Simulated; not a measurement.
# InGa3Se2: from a guess to a relaxed structure, part 2 of 3

Where does this trial cell of InGa3Se2 go when cell and atoms are let free?

DFT PBE, scalar-relativistic, plane waves, PAW. The steps go on from the part before.

### 3 A loose first relaxation

input.yaml

```yaml
crystal:
  lattice:
    - [6.54283769, 0.0, 0.0]
    - [-3.27141885, 5.66626366, 0.0]
    - [0.0, 0.0, 3.62809372]
  atoms:
    - { symbol: In, position: [0.0, 0.0, 0.0] }
    - { symbol: Ga, position: [0.5, 0.0, 0.5] }
    - { symbol: Ga, position: [0.5, 0.5, 0.5] }
    - { symbol: Ga, position: [0.0, 0.5, 0.5] }
    - { symbol: Se, position: [0.33333333, 0.66666667, 0.0] }
    - { symbol: Se, position: [0.66666667, 0.33333333, 0.0] }
basis:
  ecutwfc: 420
kpoints:
  mp_grid: { grid: [3, 3, 6] }
hamiltonian:
  xc: pbe
scf:
  occupations: { method: gaussian, width: 0.1 }
  lower_state_search: "off"
output:
  forces: true
  stress: true
  eigenvalues: true
relax:
  adjacent_minimum: "off"
  f_tol: 0.04
  max_steps: 70
  cell: { stress_tol: 0.4 }
```

Command:

```sh
$ dft run input.yaml --threads 1 --pin off --max-ram 2560MiB --backend cpu --events-out ev --progress --plain --runs-dir out
```

The log of the run:

```text
Warning: RAYON_NUM_THREADS=1 ignored (pool sized by the plan → 1); use --threads N
Engine: dft, x86_64-unknown-linux-gnu
Pseudopotentials: kind: paw
Pseudopotential: In, paw, valence charge 13, recommended cutoff 420 eV (normal), In.paw
Pseudopotential: Ga, paw, valence charge 13, recommended cutoff 420 eV (normal), Ga.paw
Pseudopotential: Se, paw, valence charge 16, recommended cutoff 420 eV (normal), Se.paw
Functional definition: PBE
  parameter kappa = 0.804
  parameter beta = 0.06672455060314922
  exchange = pbe_x(kappa = kappa, mu = beta*pi^2/3)
  correlation = pbe_c(beta = beta)
Crystal: 6 atoms, lattice volume = 134.506 Å³
Basis set: ecut = 420 eV, 2641 PW (Γ), exchange–correlation on 90×90×50 points (8 copies of the dense FFT grid, shifted against one another)
Bands: 51, of which v1, the nominal top of the filled ones, is band 42 counted from 1 (41 counted from 0)
Symmetry: 24 space group operations
Space group: P6/mmm (ITA 191), of the structure as read, at distance tolerance 5.1e-5 Å
k-points: 12 of 54
Non-local potential: In, projectors of the file, l = 0: 2, l = 1: 2, l = 2: 2, l = 3: 2
Non-local potential: Ga, projectors of the file, l = 0: 2, l = 1: 2, l = 2: 3, l = 3: 1
Non-local potential: Se, projectors of the file, l = 0: 2, l = 1: 2, l = 2: 3, l = 3: 1
PAW form: soft (Blöchl's): semilocal exchange-correlation on the pseudo side does not see the compensation charge
PAW one-centre angular grid: In, 590 points (default); XC on 64 Gauss nodes
PAW one-centre angular grid: Ga, 590 points (default); XC on 64 Gauss nodes
PAW one-centre angular grid: Se, 590 points (default); XC on 64 Gauss nodes
Initial density: superposition of atomic densities (neutral atoms: chi_scale 0, normalization atom), corrected by the library's trained network
Initial wavefunctions: pseudopotential atomic-orbital guess
Functional: x = pbe(κ = 0.804, μ = 0.2195149727645171), c = pbe(β = 0.06672455060314922)
SCF iter   1: F=—  HF=-27884.233056 eV  |F-HF|=—  |Δ(HF+E_count)|=         —  Δρ=3.31e-3  dr2=4.32e-2  ethr=1.77e-3  ⟨swp⟩=6.7  Hψ=2436  notcnv=0  defer=2
preconditioner: auto → Resta (q_TF=auto, 2.522 Å⁻¹)  ε∞=4.1  [insulator: Δε(μ)=0.162 eV  Ē_g=14.586 eV  σ=0.100 eV  W_gap=0.70  n_scr=32 (ndim 8)  ℏωp=25.6 eV  f_vac=0.000  D(μ)=4.21/eV (n_scr^D=32)  ε∞_Penn≈4.1]
SCF iter   2: F=—  HF=-27884.224561 eV  |F-HF|=—  |Δ(HF+E_count)|=   8.49e-3  Δρ=1.39e-3  dr2=5.73e-3  ethr=5.14e-5  ⟨swp⟩=1.3  Hψ=713  notcnv=0  defer=4
SCF iter   3: F=—  HF=-27884.223822 eV  |F-HF|=—  |Δ(HF+E_count)|=   7.39e-4  Δρ=4.99e-4  dr2=2.97e-4  ethr=6.83e-6  ⟨swp⟩=2.0  Hψ=677  notcnv=0  defer=4
SCF iter   4: F=—  HF=-27884.223882 eV  |F-HF|=—  |Δ(HF+E_count)|=   6.02e-5  Δρ=1.88e-4  dr2=4.16e-5  ethr=3.54e-7  ⟨swp⟩=2.0  Hψ=966  notcnv=0  defer=4
SCF iter   5: F=—  HF=-27884.223857 eV  |F-HF|=—  |Δ(HF+E_count)|=   2.48e-5  Δρ=5.47e-5  dr2=4.65e-6  ethr=4.95e-8  ⟨swp⟩=2.0  Hψ=972  notcnv=0  defer=4
SCF iter   6: F=—  HF=-27884.223858 eV  |F-HF|=—  |Δ(HF+E_count)|=   2.85e-7  Δρ=2.12e-5  dr2=4.72e-7  ethr=5.54e-9  ⟨swp⟩=2.0  Hψ=966  notcnv=0  defer=4
SCF iter   7: F=-27884.223858 eV  HF=-27884.223858 eV  |F-HF|=3.45e-8  |Δ(HF+E_count)|=   3.19e-7  Δρ=4.00e-6  dr2=2.23e-8  ethr=1.19e-10  ⟨swp⟩=9.0  Hψ=2676  notcnv=0
SCF 1 converged in 7 iterations: F = -27884.223858 eV  dr2 = 2.23e-8
relax step   1: F+E_penalty+E_count = -27884.22385793 eV  Δ(F+E_penalty+E_count) = +0.000e0 eV  max|allowed force component| = 5.156e-18 eV/Å  Δτ_max = 0.0000 Å  P = +7.555 GPa  Ω = 134.506 Å³  (7 SCF iters, dr2 threshold 1.00e-7 eV, accepted)
Crystal: 6 atoms, lattice volume = 145.889 Å³
Basis set: ecut = 420 eV, 2785 PW (Γ), exchange–correlation on 90×90×50 points (8 copies of the dense FFT grid, shifted against one another)
Initial density: handed on by an earlier stage of this run
Initial wavefunctions: those handed on with the density
iter 1 solved again at ethr=2.71e-4 eV; its pass at ethr=3.10e-3 eV (dr2=2.28e-1 eV) is discarded
SCF iter   1: F=—  HF=-27884.748568 eV  |F-HF|=—  |Δ(HF+E_count)|=         —  Δρ=6.84e-3  dr2=2.27e-1  ethr=2.71e-4  ⟨swp⟩=1.1  Hψ=3264  notcnv=0
preconditioner: auto → Kerker (q_TF=auto, 2.488 Å⁻¹)  [metal: Δε(μ)=0.055 eV  Ē_g=14.295 eV  σ=0.100 eV  W_gap=0.30  n_scr=32 (ndim 8)  ℏωp=24.6 eV  f_vac=0.000  D(μ)=6.06/eV (n_scr^D=56)]
SCF iter   2: F=—  HF=-27884.716727 eV  |F-HF|=—  |Δ(HF+E_count)|=   3.18e-2  Δρ=3.50e-3  dr2=7.91e-2  ethr=2.70e-4  ⟨swp⟩=1.2  Hψ=616  notcnv=0
SCF iter   3: F=—  HF=-27884.702243 eV  |F-HF|=—  |Δ(HF+E_count)|=   1.45e-2  Δρ=1.18e-3  dr2=8.01e-3  ethr=9.42e-5  ⟨swp⟩=2.0  Hψ=1158  notcnv=0
SCF iter   4: F=—  HF=-27884.700410 eV  |F-HF|=—  |Δ(HF+E_count)|=   1.83e-3  Δρ=7.47e-4  dr2=1.83e-3  ethr=9.53e-6  ⟨swp⟩=2.0  Hψ=988  notcnv=0  defer=1
SCF iter   5: F=—  HF=-27884.700040 eV  |F-HF|=—  |Δ(HF+E_count)|=   3.70e-4  Δρ=2.40e-4  dr2=1.09e-4  ethr=2.18e-6  ⟨swp⟩=2.7  Hψ=926  notcnv=0  defer=1
SCF iter   6: F=—  HF=-27884.700024 eV  |F-HF|=—  |Δ(HF+E_count)|=   1.55e-5  Δρ=1.56e-4  dr2=2.86e-5  ethr=1.30e-7  ⟨swp⟩=2.0  Hψ=975  notcnv=0  defer=1
SCF iter   7: F=—  HF=-27884.700000 eV  |F-HF|=—  |Δ(HF+E_count)|=   2.49e-5  Δρ=3.94e-5  dr2=4.58e-6  ethr=3.40e-8  ⟨swp⟩=2.0  Hψ=974  notcnv=0  defer=1
SCF iter   8: F=—  HF=-27884.700000 eV  |F-HF|=—  |Δ(HF+E_count)|=   2.18e-7  Δρ=1.59e-5  dr2=8.01e-7  ethr=5.46e-9  ⟨swp⟩=2.8  Hψ=1073  notcnv=0  defer=1
SCF iter   9: F=-27884.700000 eV  HF=-27884.700000 eV  |F-HF|=1.04e-8  |Δ(HF+E_count)|=   5.33e-8  Δρ=3.56e-6  dr2=3.63e-8  ethr=7.14e-10  ⟨swp⟩=7.8  Hψ=2637  notcnv=0
SCF 2 converged in 9 iterations: F = -27884.700000 eV  dr2 = 3.63e-8
relax step   2: F+E_penalty+E_count = -27884.69999976 eV  Δ(F+E_penalty+E_count) = -4.761e-1 eV  max|allowed force component| = 4.819e-18 eV/Å  Δτ_max = 0.0000 Å  P = +3.681 GPa  Ω = 145.889 Å³  energy of the carried Pulay correction = -2.339e-3 eV  (9 SCF iters, dr2 threshold 6.00e-7 eV, accepted)
Crystal: 6 atoms, lattice volume = 154.401 Å³
Basis set: ecut = 420 eV, 3025 PW (Γ), exchange–correlation on 90×90×50 points (8 copies of the dense FFT grid, shifted against one another)
iter 1 solved again at ethr=1.75e-4 eV; its pass at ethr=3.10e-3 eV (dr2=1.47e-1 eV) is discarded
SCF iter   1: F=—  HF=-27884.987741 eV  |F-HF|=—  |Δ(HF+E_count)|=         —  Δρ=5.07e-3  dr2=1.47e-1  ethr=1.75e-4  ⟨swp⟩=1.6  Hψ=3423  notcnv=0
preconditioner: auto → Resta (q_TF=auto, 2.465 Å⁻¹)  ε∞=3.9  [insulator: Δε(μ)=0.099 eV  Ē_g=14.097 eV  σ=0.100 eV  W_gap=0.51  n_scr=44 (ndim 8)  ℏωp=23.9 eV  f_vac=0.000  D(μ)=3.68/eV (n_scr^D=26)  ε∞_Penn≈3.9]
SCF iter   2: F=—  HF=-27884.956870 eV  |F-HF|=—  |Δ(HF+E_count)|=   3.09e-2  Δρ=1.45e-3  dr2=7.86e-3  ethr=1.75e-4  ⟨swp⟩=2.2  Hψ=794  notcnv=0
SCF iter   3: F=—  HF=-27884.955470 eV  |F-HF|=—  |Δ(HF+E_count)|=   1.40e-3  Δρ=7.84e-4  dr2=9.58e-4  ethr=9.36e-6  ⟨swp⟩=2.0  Hψ=1040  notcnv=0  defer=1
SCF iter   4: F=—  HF=-27884.955568 eV  |F-HF|=—  |Δ(HF+E_count)|=   9.81e-5  Δρ=3.81e-4  dr2=2.04e-4  ethr=1.14e-6  ⟨swp⟩=2.8  Hψ=1103  notcnv=0  defer=1
SCF iter   5: F=—  HF=-27884.955694 eV  |F-HF|=—  |Δ(HF+E_count)|=   1.26e-4  Δρ=7.05e-5  dr2=1.10e-5  ethr=2.43e-7  ⟨swp⟩=2.0  Hψ=742  notcnv=0  defer=1
SCF iter   6: F=—  HF=-27884.955698 eV  |F-HF|=—  |Δ(HF+E_count)|=   4.24e-6  Δρ=2.54e-5  dr2=8.75e-7  ethr=1.30e-8  ⟨swp⟩=2.0  Hψ=978  notcnv=0  defer=1
SCF iter   7: F=-27884.955697 eV  HF=-27884.955698 eV  |F-HF|=2.81e-7  |Δ(HF+E_count)|=   2.29e-7  Δρ=1.16e-5  dr2=2.12e-7  ethr=7.14e-10  ⟨swp⟩=8.5  Hψ=3135  notcnv=0
SCF 3 converged in 7 iterations: F = -27884.955697 eV  dr2 = 2.12e-7
relax step   3: F+E_penalty+E_count = -27884.95569742 eV  Δ(F+E_penalty+E_count) = -2.557e-1 eV  max|allowed force component| = 2.236e-17 eV/Å  Δτ_max = 0.0000 Å  P = +1.352 GPa  Ω = 154.401 Å³  energy of the carried Pulay correction = -3.987e-3 eV  (7 SCF iters, dr2 threshold 6.00e-7 eV, accepted)
[... 11 lines left out ...]
relax step   4: F+E_penalty+E_count = -27885.11965972 eV  Δ(F+E_penalty+E_count) = -1.640e-1 eV  max|allowed force component| = 2.120e-17 eV/Å  Δτ_max = 0.0000 Å  P = +0.136 GPa  Ω = 155.089 Å³  energy of the carried Pulay correction = -4.170e-3 eV  (6 SCF iters, dr2 threshold 6.00e-7 eV, accepted)
[... 11 lines left out ...]
relax step   5: F+E_penalty+E_count = -27885.16111712 eV  Δ(F+E_penalty+E_count) = -4.146e-2 eV  max|allowed force component| = 1.542e-17 eV/Å  Δτ_max = 0.0000 Å  P = -0.719 GPa  Ω = 152.065 Å³  energy of the carried Pulay correction = -3.675e-3 eV  (6 SCF iters, dr2 threshold 6.00e-7 eV, accepted)
[... 11 lines left out ...]
relax step   6: F+E_penalty+E_count = -27885.16846685 eV  Δ(F+E_penalty+E_count) = -7.350e-3 eV  max|allowed force component| = 3.123e-17 eV/Å  Δτ_max = 0.0000 Å  P = +0.590 GPa  Ω = 147.564 Å³  energy of the carried Pulay correction = -2.809e-3 eV  (6 SCF iters, dr2 threshold 6.00e-7 eV, accepted)
[... 10 lines left out ...]
relax step   7: F+E_penalty+E_count = -27885.17329543 eV  Δ(F+E_penalty+E_count) = -4.829e-3 eV  max|allowed force component| = 3.045e-17 eV/Å  Δτ_max = 0.0000 Å  P = +0.020 GPa  Ω = 150.431 Å³  energy of the carried Pulay correction = -3.352e-3 eV  (5 SCF iters, dr2 threshold 6.00e-7 eV, accepted)
[... 13 lines left out ...]
relax step   8: F+E_penalty+E_count = -27885.20055958 eV  Δ(F+E_penalty+E_count) = -2.726e-2 eV  max|allowed force component| = 2.043e-17 eV/Å  Δτ_max = 0.0000 Å  P = +0.347 GPa  Ω = 150.431 Å³  stress off target by 8.87e-1 GPa  SCF on the basis re-selected at this cell (its energy is not comparable with the rows above)  (8 SCF iters)
[... 11 lines left out ...]
relax step   9: F+E_penalty+E_count = -27885.20395209 eV  Δ(F+E_penalty+E_count) = -3.393e-3 eV  max|allowed force component| = 1.311e-17 eV/Å  Δτ_max = 0.0000 Å  P = +0.067 GPa  Ω = 151.080 Å³  energy of the carried Pulay correction = -1.175e-4 eV  (5 SCF iters, dr2 threshold 6.00e-7 eV, accepted)
iter 1 solved again at ethr=1.28e-7 eV; its pass at ethr=3.10e-3 eV (dr2=1.07e-4 eV) is discarded
SCF iter   1: F=—  HF=-27885.203235 eV  |F-HF|=—  |Δ(HF+E_count)|=         —  Δρ=2.14e-4  dr2=1.61e-6  ethr=1.28e-7  ⟨swp⟩=2.4  Hψ=3374  notcnv=0
preconditioner: auto → Resta (q_TF=auto, 2.474 Å⁻¹)  ε∞=3.9  [insulator: Δε(μ)=0.123 eV  Ē_g=14.099 eV  σ=0.100 eV  W_gap=0.57  n_scr=44 (ndim 8)  ℏωp=24.2 eV  f_vac=0.000  D(μ)=3.51/eV (n_scr^D=26)  ε∞_Penn≈3.9]
SCF iter   2: F=—  HF=-27885.203845 eV  |F-HF|=—  |Δ(HF+E_count)|=   6.10e-4  Δρ=1.09e-4  dr2=4.53e-7  ethr=1.91e-9  ⟨swp⟩=2.0  Hψ=995  notcnv=0
SCF iter   3: F=—  HF=-27885.204052 eV  |F-HF|=—  |Δ(HF+E_count)|=   2.07e-4  Δρ=1.63e-5  dr2=3.81e-8  ethr=5.39e-10  ⟨swp⟩=2.0  Hψ=988  notcnv=0
SCF iter   4: F=—  HF=-27885.204056 eV  |F-HF|=—  |Δ(HF+E_count)|=   4.32e-6  Δρ=1.46e-6  dr2=4.21e-9  ethr=4.54e-11  ⟨swp⟩=2.0  Hψ=997  notcnv=0
SCF iter   5: F=-27885.204056 eV  HF=-27885.204056 eV  |F-HF|=6.97e-9  |Δ(HF+E_count)|=   5.26e-9  Δρ=8.76e-7  dr2=1.13e-9  ethr=4.57e-12  ⟨swp⟩=4.8  Hψ=1925  notcnv=0
SCF 10 converged in 5 iterations: F = -27885.204056 eV  dr2 = 1.13e-9
relax step  10: F+E_penalty+E_count = -27885.20405648 eV  Δ(F+E_penalty+E_count) = -1.044e-4 eV  max|allowed force component| = 8.481e-18 eV/Å  Δτ_max = 0.0000 Å  P = +0.066 GPa  Ω = 151.080 Å³  stress off target by 1.63e-1 GPa  SCF on the basis re-selected at this cell (its energy is not comparable with the rows above)  (5 SCF iters)
basis re-selected at this cell: Δ(F+E_penalty+E_count) = -1.044e-4 eV, ΔP = -0.001 GPa vs the last step (what re-selecting the basis moved, of the pressure what is left beyond the Pulay correction that the steps carried, after the strain that the cell walked since its last selection, with what the two solves' SCF thresholds leave and, on support functions, any second-order correction that the steps lacked; it is no measure of the basis error at this ecutwfc). This SCF's stress stands 1.63e-1 GPa from its target on what of the cell is left free (relax.cell.stress_tol is 4.00e-1 GPa) and its largest allowed force component is 8.48e-18 eV/Å (relax.f_tol is 4.00e-2 eV/Å): within both
SCF converged after 5 iterations
Free energy (F): -27885.204056 eV
Harris-Foulkes:  -27885.204056 eV  (|F-HF|=6.97e-9)
Internal energy: -27885.186517 eV  (E = F + TS)
E sigma→0 (E₀):  -27885.195287 eV
Entropy (-TS):   -0.017539 eV (-2.923 meV/atom)
Fermi energy:    7.934947 eV
--- Per-component energies (eV) ---
  E_band       = -1013.636091
  E_kinetic    = 815.265070
  E_local      = -12455.292849  (includes V_loc(G=0)·N_el)
  E_nonlocal   = 440.883151
  E_hartree    = 5862.027909
  E_xc         = -630.898030
  E_vxc        = -467.690595  (∫ρ·V_xc dr)
  E_paw        = -13926.844260  (= ΣΔE_a)
  E_vpaw       = -1070.855816  (= ΣTr[D̂ρ^β])
  E_aug_tail   = -0.001521  (compensation charges beyond the density's cutoff)
  E_ewald      = -7990.325988
  E_smearing   = -0.017539  (= −TS)
  E_closure    = -0.000000  (closes the sum)
  Σ components = -27885.204056   (vs F -27885.204056, Δ=0.00e0)
--- Forces (eV/Å), atoms counted from 1 ---
  atom   1  In    -0.00000000     0.00000000     0.00000000
  atom   2  Ga    -0.00000000     0.00000000     0.00000000
  atom   3  Ga     0.00000000     0.00000000     0.00000000
  atom   4  Ga    -0.00000000    -0.00000000     0.00000000
  atom   5  Se     0.00000000    -0.00000000    -0.00000000
  atom   6  Se     0.00000000     0.00000000     0.00000000
  max |Σ_I F_I| component: 4.63e-18 eV/Å
--- Stress (GPa, compression-positive) ---
        0.016924       0.000000      -0.000000
        0.000000       0.016924       0.000000
       -0.000000       0.000000       0.163457
  P = ⅓ Tr σ = 0.0658 GPa (0.658 kbar)
--- Band table (eV; the first three rows and the last of 12) ---
  k-point 0: bands = ["-40.0061", "-40.0058", "-39.9923", "-39.9923", "-39.9921", "-39.9921", "-39.9504", "-39.9504", "-39.9500", "-39.9500", "-7.1567", "-7.0439", "-7.0439", "-7.0328", "-7.0297", "-6.9921", "-6.9921", "-6.9771", "-6.9771", "-6.9488", "-6.9276", "-6.9276", "-6.9166", "-6.9166", "-6.8875", "-6.8612", "-6.8612", "-6.8318", "-6.8239", "-6.8239", "-5.8402", "-4.9483", "1.8893", "1.8893", "2.0613", "3.7827", "4.1177", "4.3724", "4.3724", "5.7205", "7.4421", "8.5192", "8.5192", "8.9315", "8.9315", "10.5242", "10.5242", "11.2932", "12.1166", "12.1166", "13.6376"]
  k-point 1: bands = ["-40.0061", "-40.0058", "-39.9923", "-39.9923", "-39.9921", "-39.9921", "-39.9504", "-39.9504", "-39.9500", "-39.9500", "-7.1277", "-7.0778", "-7.0434", "-7.0434", "-7.0243", "-6.9922", "-6.9922", "-6.9747", "-6.9747", "-6.9494", "-6.9291", "-6.9291", "-6.9117", "-6.9117", "-6.8875", "-6.8635", "-6.8635", "-6.8287", "-6.8287", "-6.8263", "-5.7670", "-4.8119", "1.1086", "2.0988", "2.0988", "3.3422", "4.3717", "4.5825", "4.5825", "6.0047", "7.0769", "7.0769", "8.8127", "8.8127", "9.2294", "10.0326", "11.1636", "11.1636", "12.0851", "12.0851", "13.7715"]
  k-point 2: bands = ["-40.0061", "-40.0057", "-39.9923", "-39.9923", "-39.9921", "-39.9921", "-39.9504", "-39.9504", "-39.9500", "-39.9500", "-7.1575", "-7.0824", "-7.0425", "-7.0425", "-7.0042", "-6.9926", "-6.9926", "-6.9704", "-6.9704", "-6.9505", "-6.9318", "-6.9318", "-6.8996", "-6.8996", "-6.8875", "-6.8700", "-6.8700", "-6.8387", "-6.8387", "-6.8164", "-5.5882", "-4.5314", "-0.1586", "2.7290", "2.7290", "3.0322", "3.6201", "5.1575", "5.1575", "5.2685", "5.2685", "7.8422", "8.0515", "8.0515", "9.0694", "10.6212", "10.6212", "11.7901", "13.2950", "13.8790", "13.8790"]
  k-point 11: bands = ["-40.0059", "-40.0059", "-39.9923", "-39.9922", "-39.9922", "-39.9921", "-39.9505", "-39.9502", "-39.9502", "-39.9498", "-7.0956", "-7.0956", "-7.0250", "-7.0105", "-7.0105", "-6.9842", "-6.9806", "-6.9806", "-6.9721", "-6.9721", "-6.9699", "-6.9434", "-6.9357", "-6.9357", "-6.9043", "-6.8668", "-6.8668", "-6.8393", "-6.8393", "-6.8031", "-4.9396", "-4.9396", "0.3619", "0.3619", "2.4279", "3.2231", "4.5990", "4.5990", "5.1665", "6.6477", "6.6477", "6.7186", "7.2632", "10.6547", "10.6547", "10.6569", "10.6569", "11.7503", "12.2130", "12.3345", "12.3345"]
--- Relaxed structure (8 steps of the walk, 8 accepted, 2 SCFs on fresh bases) ---
  F+E_penalty+E_count = -27885.20405648 eV   max|allowed force component| = 8.481e-18 eV/Å   (the final SCF, on the basis selected at the relaxed cell)
  cell:  # Å, volume = 151.0800 Å³
    - [6.359683257083821, 2.805942355394399e-9, -1.9474384106539453e-17]
    - [-3.1798416309719277, 5.5076472592541785, 9.737192060710834e-18]
    - [-1.07988145171739e-17, -4.77316615799326e-34, 4.313257825415079]
  atoms:
    - { symbol: In, position: [8.281322034558549e-35, 1.0031598567587842e-34, -9.215937166232526e-38] }
    - { symbol: Ga, position: [0.5, -4.325369197195622e-28, 0.5] }
    - { symbol: Ga, position: [0.5, 0.49999999999999994, 0.5] }
    - { symbol: Ga, position: [8.4900568769637175e-19, 0.5, 0.5] }
    - { symbol: Se, position: [0.3333333333333334, 0.6666666666666667, 1.9125876458518665e-34] }
    - { symbol: Se, position: [0.6666666666666667, 0.3333333333333333, -3.851859888774472e-34] }
```

It took 41 s on 1 thread of Intel Xeon Platinum 8488C (Sapphire Rapids), shared host; peak memory 0.52 GiB.

The steps of the relaxation:

```
step  energy from step 1 (eV/cell)  largest force component (eV/Å)  pressure (GPa)  volume (Å³)
   1                        0.0000                          0.0000            7.55       134.51
   2                       -0.4761                          0.0000            3.68       145.89
   3                       -0.7318                          0.0000            1.35       154.40
   4                       -0.8958                          0.0000            0.14       155.09
   5                       -0.9373                          0.0000           -0.72       152.07
   6                       -0.9446                          0.0000            0.59       147.56
   7                       -0.9494                          0.0000            0.02       150.43
   8                       -0.9767                          0.0000            0.35       150.43
   9                       -0.9801                          0.0000            0.07       151.08
  10                       -0.9802                          0.0000            0.07       151.08
```

Step 1 is the start. Steps 8, 10 each repeat the geometry before them on a plane-wave basis chosen anew, so the energy can jump there without any move.

|  | before | after | change |
| --- | --- | --- | --- |
| a (Å) | 6.543 | 6.360 | -2.8 % |
| b (Å) | 6.543 | 6.360 | -2.8 % |
| c (Å) | 3.628 | 4.313 | +18.9 % |
| volume (Å³/atom) | 22.42 | 25.18 | +12.3 % |
| shortest distance (Å) | 2.619 | 2.832 | +8.1 % |
| space group (0.01 Å) | P6/mmm | P6/mmm | same |

Forces and stress were held to the start's 24 operations: a distortion of lower symmetry was not tested.

(Continued in part 3 of 3.)
